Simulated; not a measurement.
# Ta3Os: energies, forces and stress near the listed structure

Aim: see how energy, forces, stress and gap of Ta3Os answer to swapped elements, distortions that keep the symmetry. Nothing is relaxed unless a step says so.

Program: an electronic-structure code. Level of theory: DFT PBEsol, scalar-relativistic, plane waves, PAW. These are calculated values, not measurements.

### 1 The system as given

The structure is cubic, space group Fm-3m (No. 225). The conventional cell has a = 6.446 Å, b = 6.446 Å, c = 6.446 Å, α = 90.00°, β = 90.00°, γ = 90.00°. Around Ta (site symmetry -43m) lie 4 Ta at 2.79 Å and 4 Os at 2.79 Å. Ta (site symmetry m-3m) has 8 Ta at 2.79 Å as nearest neighbours. Os (site symmetry m-3m) has 8 Ta at 2.79 Å as nearest neighbours.

As a file:

```
CELL_PARAMETERS angstrom
0.00000 3.22282 3.22282
3.22282 0.00000 3.22282
3.22282 3.22282 0.00000
ATOMIC_POSITIONS crystal
Ta 0.25000 0.25000 0.25000
Ta 0.75000 0.75000 0.75000
Ta 0.50000 0.50000 0.50000
Os 0.00000 0.00000 0.00000
```

The structure comes from the Materials Project (structure only).

### 2 Strain and moves within the space group

The change: strain xx, yy, zz, yz, xz, xy = -0.6, -0.6, -0.6, +0.0, +0.0, +0.0 %.

input.yaml reads:

```yaml
crystal:
  lattice:
    - [0.0, 3.2037393449, 3.2037393449]
    - [3.2037393449, 0.0, 3.2037393449]
    - [3.2037393449, 3.2037393449, 0.0]
  atoms:
    - { symbol: Ta, position: [0.25, 0.25, 0.25] }
    - { symbol: Ta, position: [0.75, 0.75, 0.75] }
    - { symbol: Ta, position: [0.5, 0.5, 0.5] }
    - { symbol: Os, position: [0.0, 0.0, 0.0] }
basis:
  ecutwfc: 420
kpoints:
  mp_grid: { grid: [12, 12, 12] }
hamiltonian:
  xc: pbesol
scf:
  occupations: { method: gaussian, width: 0.1 }
output:
  forces: true
  stress: true
  eigenvalues: true
  write_density: true
  write_potential: true
  elf: true
  volumetric_format: npy
```

Launch:

```console
$ dft run input.yaml --threads 1 --pin off --max-ram 1331MiB --backend cpu --events-out ev --progress --plain --runs-dir out
```

### 3 Substitution of an element: Ta → Ir, probe on a coarse mesh

input.yaml reads:

```yaml
crystal:
  lattice:
    - [0.0, 2.9845047263, 2.9845047263]
    - [2.9845047263, 0.0, 2.9845047263]
    - [2.9845047263, 2.9845047263, 0.0]
  atoms:
    - { symbol: Ir, position: [0.25, 0.25, 0.25] }
    - { symbol: Ir, position: [0.75, 0.75, 0.75] }
    - { symbol: Ir, position: [0.5, 0.5, 0.5] }
    - { symbol: Os, position: [0.0, 0.0, 0.0] }
basis:
  ecutwfc: 420
kpoints:
  mp_grid: { grid: [6, 6, 6] }
hamiltonian:
  xc: pbesol
scf:
  occupations: { method: gaussian, width: 0.1 }
output:
  forces: true
  stress: true
  eigenvalues: true
```

### 4 Substitution of an element: Ta → Ir

input.yaml, as its differences from that of step 3:

```diff
@@ -13,3 +13,3 @@
 kpoints:
-  mp_grid: { grid: [6, 6, 6] }
+  mp_grid: { grid: [12, 12, 12] }
 hamiltonian:
```

### 5 Strain and moves within the space group

input.yaml reads:

```yaml
crystal:
  lattice:
    - [0.0, 3.2193377861, 3.2193377861]
    - [3.2193377861, 0.0, 3.2193377861]
    - [3.2193377861, 3.2193377861, 0.0]
  atoms:
    - { symbol: Ta, position: [0.25, 0.25, 0.25] }
    - { symbol: Ta, position: [0.75, 0.75, 0.75] }
    - { symbol: Ta, position: [0.5, 0.5, 0.5] }
    - { symbol: Os, position: [0.0, 0.0, 0.0] }
basis:
  ecutwfc: 420
kpoints:
  mp_grid: { grid: [12, 12, 12] }
hamiltonian:
  xc: pbesol
scf:
  occupations: { method: gaussian, width: 0.1 }
output:
  forces: true
  stress: true
  eigenvalues: true
```

### 6 Substitution of an element: Os → W, probe on a coarse mesh

input.yaml reads:

```yaml
crystal:
  lattice:
    - [0.0, 3.371208226, 3.371208226]
    - [3.371208226, 0.0, 3.371208226]
    - [3.371208226, 3.371208226, 0.0]
  atoms:
    - { symbol: Ta, position: [0.25, 0.25, 0.25] }
    - { symbol: Ta, position: [0.75, 0.75, 0.75] }
    - { symbol: Ta, position: [0.5, 0.5, 0.5] }
    - { symbol: W, position: [0.0, 0.0, 0.0] }
basis:
  ecutwfc: 420
kpoints:
  mp_grid: { grid: [6, 6, 6] }
hamiltonian:
  xc: pbesol
scf:
  occupations: { method: gaussian, width: 0.1 }
output:
  forces: true
  stress: true
  eigenvalues: true
```

### 7 Substitution of an element: Os → W

input.yaml, as its differences from that of step 6:

```diff
@@ -13,3 +13,3 @@
 kpoints:
-  mp_grid: { grid: [6, 6, 6] }
+  mp_grid: { grid: [12, 12, 12] }
 hamiltonian:
@@ -22 +22,2 @@
   eigenvalues: true
+  populations: true
```

Before running it: what results should come out? Wanted: for each run, case; energy; pressure; largest force.

As calculated:

| step | case | energy (meV/atom) | pressure (GPa) | largest force (eV/Å) | gap on the mesh (eV) |
| --- | --- | --- | --- | --- | --- |
| 2 | strain and moves within the space group | +0.0 | -0.5 | 0.00 | 0.00 |
| 4 | substitution of an element: Ta → Ir | n/a | 38.3 | 0.00 | 0.00 |
| 5 | strain and moves within the space group | +3.5 | -4.2 | 0.00 | 0.00 |
| 7 | substitution of an element: Os → W | n/a | -21.8 | 0.00 | 0.00 |

Energies are counted from step 2, with the smearing taken to zero. Other atoms or functionals have another zero of energy (n/a). A gap of 0.00 means a metal on the mesh.

**Reading.** The distorted cells of the listed formula and level are metallic on the mesh. After the swap in step 4 the pressure is 38.3 GPa, so the guessed size was too small. These runs have no spin-orbit coupling; with Ir, Os, Ta, W it would split and shift bands.

Cost: 6 timed runs behind this (PBEsol single point; inputs of 4 atoms) took 2.3 to 11 s of wall time each (median 7.6 s), on one thread (processor not recorded). The program was a development build.
